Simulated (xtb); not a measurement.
# GFN0-xTB run of C3H9GeN (SMILES [NH2][GeH]1[CH2]C[CH2]1)

What is the vertical singlet–triplet gap of C3H9GeN at GFN0-xTB? 

Program for the calculation: xtb 6.7.1.

15 further runs of the same task are left out: 15 set aside as unsound or not needed.

### 1 Starting point

C3H9GeN: 14 atoms, total charge 0, spin state singlet. SMILES: `[NH2][GeH]1[CH2]C[CH2]1`. The shape comes from GFN2-xTB, which is rough for such elements, and wasn't checked as a minimum. This is one conformer, not always the lowest.

Bond lengths: N1–Ge2 1.826 Å, Ge2–C3 2.014 Å, C3–C4 1.545 Å, Ge2–C5 1.994 Å, C4–C5 1.547 Å, N1–H6 1.010 Å, N1–H7 1.011 Å, Ge2–H8 1.521 Å, C3–H9 1.087 Å, C3–H10 1.089 Å, C4–H11 1.089 Å, C4–H12 1.089 Å, C5–H13 1.088 Å, C5–H14 1.088 Å. Some angles: N1–Ge2–C3 121.5°, N1–Ge2–C5 114.2°, C3–Ge2–C5 74.7°, Ge2–C3–C4 90.3°, C3–C4–C5 103.8°, Ge2–C5–C4 91.0°, N1–Ge2–H8 103.7°, C3–Ge2–H8 120.0°, C5–Ge2–H8 121.8°, Ge2–N1–H6 116.8°.

### 2 Energy and forces at GFN0-xTB

File mol.xyz:

```xyz
14
start
N     -0.98627000     2.19997000     0.04567000
Ge    -0.76343000     0.47616000     0.60438000
C      1.06767000    -0.34247000     0.79126000
C      0.81982000    -1.20632000    -0.46538000
C     -0.62840000    -0.85117000    -0.87802000
H     -0.94524000     2.91801000     0.75485000
H     -0.39590000     2.48080000    -0.72529000
H     -1.78141000     0.32547000     1.72388000
H      1.23646000    -0.94216000     1.68208000
H      1.91834000     0.32804000     0.68222000
H      0.92328000    -2.26834000    -0.24568000
H      1.52713000    -0.96409000    -1.25762000
H     -0.69527000    -0.44629000    -1.88596000
H     -1.29678000    -1.70761000    -0.82641000
```

Started as:

```bash
xtb mol.xyz --grad --gfn 0 -P 1 > mol.out 2> xtb.err
```

The log of the run:

```text
* xtb version 6.7.1
[...]
          :  # basis functions                  44          :
[...]
          :  # electrons                        30          :
[...]
 Zeroth order Hamiltonian       ...        0 min,  0.001 sec ( 11.766%)
[...]
         ::                     SUMMARY                     ::
         :::::::::::::::::::::::::::::::::::::::::::::::::::::
         :: total energy             -16.277563341424 Eh    ::
         :: gradient norm              0.021113907440 Eh/a0 ::
         :: HOMO-LUMO gap              6.094951259675 eV    ::
         ::.................................................::
         :: H0 energy                -16.291480278372 Eh    ::
         :: repulsion energy           0.208496375643 Eh    ::
         :: electrostat energy        -0.190845323104 Eh    ::
         :: -> Gsolv                   0.000000000000 Eh    ::
         ::    -> Gsasa                0.000000000000 Eh    ::
         ::    -> Gshift               0.000000000000 Eh    ::
         :: dispersion energy         -0.003734115590 Eh    ::
         :: short-range corr.         -0.000000000000 Eh    ::
         :: add. restraining           0.000000000000 Eh    ::
         :: total charge               0.000000000000 e     ::
         :::::::::::::::::::::::::::::::::::::::::::::::::::::
[...]
        15        2.0000           -0.4242683             -11.5449 (HOMO)
        16                         -0.2002830              -5.4500 (LUMO)
[...]
     #   Z          covCN         q      C6AA      α(0)
     1   7 N        2.553    -1.294    68.654    12.403
     2  32 Ge       3.837     0.771   170.759    23.298
     3   6 C        3.711    -0.445    34.212     8.456
     4   6 C        4.106    -0.002    23.004     6.898
     5   6 C        3.715    -0.420    33.413     8.355
     6   1 H        0.861     0.413     0.456     1.057
     7   1 H        0.861     0.414     0.454     1.056
     8   1 H        0.933    -0.091     5.246     3.581
     9   1 H        0.925     0.127     1.561     1.954
    10   1 H        0.925     0.139     1.471     1.897
    11   1 H        0.925     0.056     2.251     2.346
    12   1 H        0.925     0.059     2.207     2.323
    13   1 H        0.925     0.147     1.414     1.859
    14   1 H        0.925     0.125     1.570     1.959
[...]
     #   Z sym  total        # sym  WBO       # sym  WBO       # sym  WBO
 ---------------------------------------------------------------------------
     1   7 N    3.051 --     2 Ge   1.015     7 H    0.950     6 H    0.949
     2  32 Ge   3.787 --     1 N    1.015     5 C    0.892     3 C    0.876
                             8 H    0.849
     3   6 C    3.951 --     4 C    1.006     9 H    0.958    10 H    0.957
                             2 Ge   0.876
     4   6 C    3.990 --     3 C    1.006     5 C    1.004    12 H    0.980
                            11 H    0.980
     5   6 C    3.949 --     4 C    1.004    14 H    0.958    13 H    0.955
                             2 Ge   0.892
     6   1 H    0.969 --     1 N    0.949
     7   1 H    0.972 --     1 N    0.950
     8   1 H    0.984 --     2 Ge   0.849
     9   1 H    0.985 --     3 C    0.958
[...]
          | TOTAL ENERGY              -16.277563341424 Eh   |
          | GRADIENT NORM               0.021113907440 Eh/α |
          | HOMO-LUMO GAP               6.094951259675 eV   |
           -------------------------------------------------
[...]
```

Standard error:

```text
normal termination of xtb
```

It took 0.042 s on 1 thread of Intel Xeon Platinum 8259CL at 2.50GHz (Skylake/Cascade Lake), shared host.

### 3 The triplet, same level

File input.xyz:

```xyz
14

N     -0.98627     2.19997     0.04567
Ge    -0.76343     0.47616     0.60438
C      1.06767    -0.34247     0.79126
C      0.81982    -1.20632    -0.46538
C     -0.62840    -0.85117    -0.87802
H     -0.94524     2.91801     0.75485
H     -0.39590     2.48080    -0.72529
H     -1.78141     0.32547     1.72388
H      1.23646    -0.94216     1.68208
H      1.91834     0.32804     0.68222
H      0.92328    -2.26834    -0.24568
H      1.52713    -0.96409    -1.25762
H     -0.69527    -0.44629    -1.88596
H     -1.29678    -1.70761    -0.82641
```

Started as:

```bash
xtb --json --grad -u 2 --gfn0 -- input.xyz > out.txt 2> xtb.err
```

The log of the run:

```text
* xtb version 6.7.1
[...]
[WARNING] Please study the warnings concerning your input carefully
-1- prog_main_parseArguments: The use of '--gfn0' is discouraged, please use '--gfn 0' next time
########################################################################
[...]
          :  # basis functions                  44          :
[...]
          :  # electrons                        30          :
[...]
 Zeroth order Hamiltonian       ...        0 min,  0.001 sec ( 11.441%)
[...]
         ::                     SUMMARY                     ::
         :::::::::::::::::::::::::::::::::::::::::::::::::::::
         :: total energy             -16.053578041583 Eh    ::
         :: gradient norm              0.088721822340 Eh/a0 ::
         :: HOMO-LUMO gap              0.793984376871 eV    ::
         ::.................................................::
         :: H0 energy                -16.067494978532 Eh    ::
         :: repulsion energy           0.208496375643 Eh    ::
         :: electrostat energy        -0.190845323104 Eh    ::
         :: -> Gsolv                   0.000000000000 Eh    ::
         ::    -> Gsasa                0.000000000000 Eh    ::
         ::    -> Gshift               0.000000000000 Eh    ::
         :: dispersion energy         -0.003734115590 Eh    ::
         :: short-range corr.         -0.000000000000 Eh    ::
         :: add. restraining           0.000000000000 Eh    ::
         :: total charge               0.000000000000 e     ::
         :::::::::::::::::::::::::::::::::::::::::::::::::::::
[...]
        16        1.0000           -0.2002830              -5.4500 (HOMO)
        17        0.0000           -0.1711046              -4.6560 (LUMO)
[...]
     #   Z          covCN         q      C6AA      α(0)
     1   7 N        2.553    -1.294    68.654    12.403
     2  32 Ge       3.837     0.771   170.759    23.298
     3   6 C        3.711    -0.445    34.212     8.456
     4   6 C        4.106    -0.002    23.004     6.898
     5   6 C        3.715    -0.420    33.413     8.355
     6   1 H        0.861     0.413     0.456     1.057
     7   1 H        0.861     0.414     0.454     1.056
     8   1 H        0.933    -0.091     5.246     3.581
     9   1 H        0.925     0.127     1.561     1.954
    10   1 H        0.925     0.139     1.471     1.897
    11   1 H        0.925     0.056     2.251     2.346
    12   1 H        0.925     0.059     2.207     2.323
    13   1 H        0.925     0.147     1.414     1.859
    14   1 H        0.925     0.125     1.570     1.959
[...]
     #   Z sym  total        # sym  WBO       # sym  WBO       # sym  WBO
 ---------------------------------------------------------------------------
     1   7 N    3.124 --     2 Ge   1.017     7 H    0.945     6 H    0.943
     2  32 Ge   3.622 --     1 N    1.017     8 H    0.850     5 C    0.758
                             3 C    0.558     6 H    0.158     7 H    0.127
     3   6 C    3.770 --     4 C    1.014    10 H    0.950     9 H    0.947
                             2 Ge   0.558     5 C    0.110
     4   6 C    3.990 --     3 C    1.014     5 C    0.990    12 H    0.980
                            11 H    0.979
     5   6 C    3.914 --     4 C    0.990    14 H    0.947    13 H    0.947
                             2 Ge   0.758     3 C    0.110
     6   1 H    1.321 --     1 N    0.943     2 Ge   0.158     7 H    0.147
     7   1 H    1.281 --     1 N    0.945     6 H    0.147     2 Ge   0.127
     8   1 H    0.984 --     2 Ge   0.850
     9   1 H    0.987 --     3 C    0.947
[...]
          | TOTAL ENERGY              -16.053578041583 Eh   |
          | GRADIENT NORM               0.088721822340 Eh/α |
          | HOMO-LUMO GAP               0.793984376871 eV   |
           -------------------------------------------------
[...]
```

Standard error:

```text
normal termination of xtb
```

Wall time 0.042 s (1 thread of Intel Xeon Platinum 8259CL at 2.50GHz (Skylake/Cascade Lake), shared host).

### 4 Outcome

Level: GFN0-xTB.

```
                                        quantity         value
                           singlet: total energy  -16.27756 Eh
                          singlet: dipole moment        1.44 D
                            singlet: HOMO energy     -11.54 eV
                            singlet: LUMO energy      -5.45 eV
                          singlet: HOMO–LUMO gap       6.09 eV
                      singlet: dispersion energy  -9.80 kJ/mol
               singlet: largest force on an atom    0.652 eV/Å
         singlet: mean polarisability (D4 model)    77.4 bohr³
                           triplet: total energy  -16.05358 Eh
                          triplet: dipole moment        8.44 D
            triplet: HOMO energy (partly filled)      -5.45 eV
                            triplet: LUMO energy      -4.66 eV
                      triplet: dispersion energy  -9.80 kJ/mol
               triplet: largest force on an atom    3.049 eV/Å
         triplet: mean polarisability (D4 model)    77.4 bohr³
vertical energy of the triplet above the singlet      6.095 eV
```

In words: The method runs without spin polarisation, so open shells lack the exchange term that lowers high spin: such gaps come out too high and can have the wrong sign. The largest force (singlet) is 0.65 eV/Å: the shape isn't a stationary point for this species at this level. At this shape the triplet lies 6.09 eV (141 kcal/mol) above the singlet.
